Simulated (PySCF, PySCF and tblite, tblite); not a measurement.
# 3-methoxypropanoic acid (C₄H₈O₃): a path driven as a shift of bonds, and NMR exchange

Aim: the barrier and rate of a shift of bonds in 3-methoxypropanoic acid (C₄H₈O₃) (`COCCC(=O)O`), and what it does to NMR lines.

Computed with tblite 0.8.0 (tight binding) and PySCF 2.14.0 (DFT, with response routines of our own); each step states its level. Atoms count from 0 throughout.

## Step 1: The molecule as given

15 atoms, charge 0, multiplicity 1; geometry from: force field or distance geometry start.

Bonds of the start (Å): C0–H7 1.09, C0–H8 1.10, C0–H9 1.10, C0–O1 1.41, C2–C3 1.50, C2–H10 1.10, C2–H11 1.10, C3–C4 1.49, C3–H12 1.11, C3–H13 1.11, C4–O5 1.23, C4–O6 1.34, O1–C2 1.43, O6–H14 0.98.

## Step 2: GFN2-xTB relaxation, start minimum

Job settings and geometry (Å):

```
{"job": {"xc": "GFN2-xTB", "basis": "xTB", "kind": "relax"}, "charge": 0, "multiplicity": 1}
C     -2.630000    -0.188500    -0.276500
O     -1.551400    -0.342500     0.611100
C     -0.301700     0.038900     0.021700
C      0.801100    -0.150100     1.024200
C      2.124500     0.234800     0.460200
O      2.339800     0.663600    -0.670200
O      3.134400     0.072700     1.327600
H     -2.496400    -0.808500    -1.157400
H     -3.548000    -0.500500     0.237400
H     -2.746100     0.862500    -0.563900
H     -0.133800    -0.570800    -0.875700
H     -0.372000     1.091700    -0.283600
H      0.599800     0.448600     1.934700
H      0.845500    -1.209500     1.336000
H      3.929900     0.365400     0.844300
```

Launch:

```sh
> OMP_NUM_THREADS=1 python ens_run.py task.json out
```

This one command runs the whole study; its stages follow in the order run.

Output:

```text
step      E/eV     max force
  0    -675.87872    1.869
  1    -675.90454    2.381
  2    -675.93759    0.365
  3    -675.94258    0.300
  4    -675.95259    0.201
  5    -675.95472    0.159
  6    -675.95783    0.084
  7    -675.95872    0.048
  8    -675.95910    0.036
  9    -675.95929    0.030
 10    -675.95948    0.028
 11    -675.95961    0.025
 12    -675.95974    0.030
 13    -675.95986    0.042
 14    -675.96000    0.044
 15    -675.96013    0.032
 16    -675.96026    0.032
 17    -675.96039    0.028
 18    -675.96056    0.041
 19    -675.96077    0.053
 20    -675.96103    0.047
 21    -675.96132    0.050
 22    -675.96160    0.043
 23    -675.96182    0.035
 24    -675.96195    0.028
 25    -675.96200    0.017
 26    -675.96203    0.013
 27    -675.96205    0.013
 28    -675.96207    0.012
 29    -675.96208    0.007
 30    -675.96209    0.007
 31    -675.96210    0.008
 32    -675.96211    0.007
 33    -675.96212    0.005
 34    -675.96212    0.003
```

Relaxing gained 0.083 eV and moved the atoms by 0.05 Å on average (rms).

## Step 3: Relaxed scan, to the middle

Job settings and geometry (Å):

```
{"job": {"xc": "GFN2-xTB", "basis": "xTB", "coordinate": [["d", [14, 6], 1], ["d", [14, 5], -1]], "kind": "drive"}, "charge": 0, "multiplicity": 1}
C     -2.641964    -0.194534    -0.255799
O     -1.535506    -0.339595     0.595565
C     -0.323768     0.049862    -0.008184
C      0.799373    -0.146562     1.002453
C      2.137952     0.245998     0.438364
O      2.342579     0.665677    -0.667882
O      3.118030     0.071995     1.334458
H     -2.536134    -0.812818    -1.155932
H     -3.513527    -0.519775     0.308350
H     -2.773664     0.850327    -0.563328
H     -0.129342    -0.553953    -0.907447
H     -0.369154     1.104751    -0.318347
H      0.605680     0.448480     1.896608
H      0.841364    -1.191187     1.315713
H      3.973666     0.329322     0.955434
```

Output:

```text
point  coordinate     E/eV
  0     -1.223     -675.93852
  1     -1.089     -675.86753
  2     -0.957     -675.75059
  3     -0.824     -675.58671
  4     -0.686     -675.37530
  5     -0.543     -675.12422
  6     -0.384     -674.84534
  7     -0.203     -674.59482
  8     -0.001     -674.48635
```

The highest point is number 8, 33.5 kcal/mol above the first.

## Step 4: Relaxed scan, from the middle, back

Job settings and geometry (Å):

```
{"job": {"xc": "GFN2-xTB", "basis": "xTB", "coordinate": [["d", [14, 6], 1], ["d", [14, 5], -1]], "kind": "drive"}, "charge": 0, "multiplicity": 1}
C     -2.594660    -0.174085    -0.317428
O     -1.532660    -0.344634     0.586132
C     -0.283916     0.031550     0.055671
C      0.773376    -0.199995     1.130890
C      2.133531     0.167397     0.671066
O      2.417917     0.625684    -0.474121
O      3.183027     0.068316     1.371693
H     -2.456022    -0.782140    -1.220538
H     -3.493646    -0.496427     0.203867
H     -2.701646     0.876479    -0.615566
H     -0.045263    -0.563633    -0.839102
H     -0.292848     1.090596    -0.244181
H      0.536928     0.384832     2.022863
H      0.775626    -1.250270     1.431868
H      3.574479     0.554619     0.191356
```

Output:

```text
point  coordinate     E/eV
  0     -0.210     -674.60434
  1     -0.397     -674.86701
  2     -0.559     -675.15508
  3     -0.706     -675.40838
  4     -0.848     -675.62183
  5     -0.986     -675.78076
  6     -1.124     -675.89008
  7     -1.262     -675.94885
```

## Step 5: Relaxed scan, from the middle, on

job is that of step 4.

Output:

```text
point  coordinate     E/eV
  0      0.205     -674.59111
  1      0.394     -674.85069
  2      0.556     -675.13371
  3      0.704     -675.38591
  4      0.846     -675.59481
  5      0.984     -675.75084
  6      1.123     -675.85814
  7      1.260     -675.91251
```

## Step 6: Nudged elastic band, leg 1

Job settings and geometry (Å):

```
{"job": {"xc": "GFN2-xTB", "basis": "xTB", "kind": "neb"}, "charge": 0, "multiplicity": 1}
C     -2.641531    -0.213925    -0.255159
O     -1.531496    -0.360043     0.591179
C     -0.325546     0.048141    -0.011544
C      0.801900    -0.148602     0.994085
C      2.135060     0.263934     0.431800
O      2.332026     0.704586    -0.667646
O      3.119944     0.082075     1.321029
H     -2.531942    -0.818949    -1.163802
H     -3.508253    -0.555567     0.306658
H     -2.783643     0.833866    -0.547952
H     -0.127977    -0.543697    -0.918106
H     -0.382497     1.105874    -0.309922
H      0.604402     0.434467     1.895321
H      0.855281    -1.196169     1.295411
H      3.972014     0.352589     0.943188
```

Output:

```text
image   E - E0 / eV
  0       0.0000
  1       0.0343
  2       0.2770
  3       1.4766
  4       0.7814
  5       0.1349
  6       0.0390
```

The highest point is number 3, 34.1 kcal/mol above the first.

## Step 7: Saddle search, leg 1

Job settings and geometry (Å):

```
{"job": {"xc": "GFN2-xTB", "basis": "xTB", "kind": "saddle"}, "charge": 0, "multiplicity": 1}
C     -2.583483    -0.177322    -0.586822
O     -1.529340    -0.351729     0.323733
C     -0.279476     0.027448    -0.198050
C      0.772018    -0.208147     0.881388
C      2.124157     0.174627     0.408256
O      2.378551     0.650843    -0.736619
O      3.191035     0.076640     1.082787
H     -2.433423    -0.779925    -1.490975
H     -3.486648    -0.504830    -0.076820
H     -2.688024     0.874636    -0.879509
H     -0.036175    -0.563719    -1.094374
H     -0.284862     1.088671    -0.490767
H      0.526483     0.370609     1.775317
H      0.776797    -1.259778     1.178126
H      3.552391     0.581978    -0.095671
```

Output:

```text
step      E/eV     max force
  0    -674.48554   0.0689
  1    -674.48672   0.0202
  2    -674.48673   0.0022
lowest wavenumbers (cm-1): -1762.8 35.0 61.6 110.2 120.8 227.7
```

Point group Cs; 1 imaginary mode, 1763i cm⁻¹, carried by H14. Steps downhill from it reached both ends.

## Step 8: DFT refinement, start: B3LYP-D3(BJ)/def2-SVP

Job settings and geometry (Å):

```
{"job": {"xc": "B3LYP", "basis": "def2-SVP", "kind": "refine"}, "charge": 0, "multiplicity": 1}
C     -2.641964    -0.194534    -0.255799
O     -1.535506    -0.339595     0.595565
C     -0.323768     0.049862    -0.008184
C      0.799373    -0.146562     1.002453
C      2.137952     0.245998     0.438364
O      2.342579     0.665677    -0.667882
O      3.118030     0.071995     1.334458
H     -2.536134    -0.812818    -1.155932
H     -3.513527    -0.519775     0.308350
H     -2.773664     0.850327    -0.563328
H     -0.129342    -0.553953    -0.907447
H     -0.369154     1.104751    -0.318347
H      0.605680     0.448480     1.896608
H      0.841364    -1.191187     1.315713
H      3.973666     0.329322     0.955434
```

Output:

```text
step      E/eV     max force
  0    -10412.39573   0.7169
  1    -10412.42787   0.1222
  2    -10412.42846   0.0410
  3    -10412.42836   0.0609
  4    -10412.42864   0.0344
  5    -10412.42865   0.0054
```

Run time: 1.7 min. Hardware: 1 thread of Arm Neoverse N1, shared host; peak memory 0.63 GiB.

Gain 0.033 eV; displacement 0.02 Å root mean square.

DFT refinement, saddle of leg 1: B3LYP-D3(BJ)/def2-SVP:

Job settings and geometry (Å):

```
{"job": {"xc": "B3LYP", "basis": "def2-SVP", "kind": "refine"}, "charge": 0, "multiplicity": 1}
C     -2.589537    -0.181093    -0.582300
O     -1.532267    -0.354155     0.325565
C     -0.285870     0.030980    -0.202881
C      0.774533    -0.202543     0.868372
C      2.131680     0.176369     0.405980
O      2.410196     0.646012    -0.736754
O      3.184602     0.076440     1.100712
H     -2.440836    -0.784739    -1.486081
H     -3.492959    -0.507093    -0.071648
H     -2.693491     0.870602    -0.876316
H     -0.049078    -0.558414    -1.101954
H     -0.300923     1.092851    -0.492651
H      0.533400     0.373936     1.764976
H      0.782911    -1.254736     1.163524
H      3.567643     0.575581    -0.078545
```

Output:

```text
step      E/eV     max force
  0    -10410.91215   0.8162
  1    -10410.94844   0.6043
  2    -10410.95674   0.2277
  3    -10410.95452   0.2121
  4    -10410.95892   0.0480
  5    -10410.95907   0.0710
  6    -10410.95911   0.0277
  7    -10410.95916   0.0573
  8    -10410.95924   0.0446
  9    -10410.95916   0.0992
 10    -10410.95928   0.0093
```

Run time: 3.1 min. Hardware: 1 thread of Arm Neoverse N1, shared host; peak memory 0.63 GiB.

The energy fell by 0.047 eV, and the atoms moved 0.05 Å (root mean square).

DFT refinement, end: B3LYP-D3(BJ)/def2-SVP:

Job settings and geometry (Å):

```
{"job": {"xc": "B3LYP", "basis": "def2-SVP", "kind": "refine"}, "charge": 0, "multiplicity": 1}
C     -2.530954    -0.157959    -0.361545
O     -1.511296    -0.353829     0.582459
C     -0.238450     0.018638     0.104718
C      0.770530    -0.235492     1.217583
C      2.192203     0.110988     0.861536
O      2.324971     0.596520    -0.379929
O      3.131200    -0.023839     1.598114
H     -2.357657    -0.754525    -1.266070
H     -3.457359    -0.476898     0.111213
H     -2.610987     0.898015    -0.649118
H      0.020917    -0.569979    -0.788400
H     -0.234374     1.081786    -0.179798
H      0.492385     0.339871     2.103357
H      0.739557    -1.287902     1.507909
H      3.257057     0.803184    -0.557489
```

Output:

```text
step      E/eV     max force
  0    -10412.33350   0.7874
  1    -10412.36651   0.1689
  2    -10412.36751   0.0357
  3    -10412.36756   0.0532
  4    -10412.36717   0.2779
  5    -10412.36762   0.0426
  6    -10412.36769   0.0287
  7    -10412.36717   0.3650
  8    -10412.36783   0.0132
```

It took 2.6 min on 1 thread of Arm Neoverse N1, shared host; peak memory 0.59 GiB.

Relaxing gained 0.034 eV and moved the atoms by 0.05 Å on average (rms).

## Step 9: Shieldings, start: B3LYP/pcSseg-1 in cyclohexane

Job settings and geometry (Å):

```
{"job": {"kind": "nmr", "xc": "B3LYP", "basis": "pcSseg-1", "solvent": "cyclohexane", "pop": false}, "charge": 0, "multiplicity": 1}
C     -2.640487    -0.197638    -0.244428
O     -1.526227    -0.333823     0.594325
C     -0.319711     0.050653    -0.013350
C      0.797346    -0.145545     0.995262
C      2.147185     0.246502     0.450803
O      2.357495     0.680217    -0.655640
O      3.127916     0.058364     1.355727
H     -2.553063    -0.824035    -1.155834
H     -3.528896    -0.519246     0.318282
H     -2.788923     0.852253    -0.570294
H     -0.119374    -0.549469    -0.924207
H     -0.354114     1.109489    -0.341021
H      0.599912     0.442427     1.907098
H      0.839564    -1.196862     1.324860
H      3.956961     0.334702     0.928442
```

Output:

```text
coarse grid: 12568 points
cycle   1  E = -382.5924200623  dE =  9.938e-01  |g| = 1.105e+00  |ddm| = 3.304e+00
cycle   2  E = -382.1338925234  dE =  4.585e-01  |g| = 1.931e+00  |ddm| = 2.166e+00
cycle   3  E = -382.7912156076  dE = -6.573e-01  |g| = 3.074e-01  |ddm| = 1.544e+00
cycle   4  E = -382.8071485782  dE = -1.593e-02  |g| = 1.061e-01  |ddm| = 2.487e-01
cycle   5  E = -382.8088773043  dE = -1.729e-03  |g| = 2.753e-02  |ddm| = 6.827e-02
cycle   6  E = -382.8090399770  dE = -1.627e-04  |g| = 5.596e-03  |ddm| = 2.289e-02
cycle   7  E = -382.8090455944  dE = -5.617e-06  |g| = 1.658e-03  |ddm| = 3.855e-03
final grid: 121432 points
cycle   8  E = -382.8936156567  dE = -3.340e-05  |g| = 7.955e-03  |ddm| = 1.957e-02
cycle   9  E = -382.8935971222  dE =  1.853e-05  |g| = 1.290e-02  |ddm| = 1.249e-02
cycle  10  E = -382.8936272990  dE = -3.018e-05  |g| = 2.031e-03  |ddm| = 8.420e-03
cycle  11  E = -382.8936280738  dE = -7.748e-07  |g| = 3.029e-04  |ddm| = 1.358e-03
cycle  12  E = -382.8936280851  dE = -1.128e-08  |g| = 1.626e-04  |ddm| = 3.307e-04
cycle  13  E = -382.8936280901  dE = -5.045e-09  |g| = 1.420e-05  |ddm| = 1.272e-04
cycle  14  E = -382.8936280901  dE = -3.570e-11  |g| = 5.314e-06  |ddm| = 1.382e-05
converged SCF energy = -382.8936280901

GIAO shielding tensors (ppm)
atom      isotropic    diamagn.    paramagn.     s11        s22        s33       span
  0 C      117.989     242.075    -124.086     86.803     89.450    177.713     90.910
  1 O      306.168     397.137     -90.969    286.442    303.827    328.235     41.794
  2 C      107.455     247.186    -139.732     75.257     84.131    162.976     87.719
  3 C      143.665     250.791    -107.127    121.434    135.934    173.625     52.192
  4 C        0.136     251.679    -251.543   -101.694     31.800     70.301    171.996
  5 O      -99.800     406.355    -506.155   -359.383   -207.186    267.170    626.553
  6 O      112.781     388.577    -275.796    -51.642    133.517    256.467    308.109
  7 H       28.066      28.850      -0.784     24.618     25.718     33.863      9.245
  8 H       27.593      27.369       0.224     23.789     25.206     33.784      9.995
  9 H       28.069      28.702      -0.633     24.627     25.718     33.863      9.236
 10 H       27.995      32.901      -4.906     24.614     28.086     31.284      6.670
 11 H       27.985      32.727      -4.742     24.576     28.067     31.312      6.737
 12 H       28.737      30.222      -1.485     24.945     29.154     32.113      7.168
 13 H       28.737      30.487      -1.750     24.930     29.153     32.127      7.197
 14 H       25.303      27.627      -2.324     19.868     22.746     33.295     13.427
```

Wall time 25 s (1 thread of Arm Neoverse N1, shared host); peak memory 0.86 GiB.

In short: HOMO -7.22 eV, LUMO -0.09 eV; dipole 0.43 D.

(Part 1 of 2 ends here.)
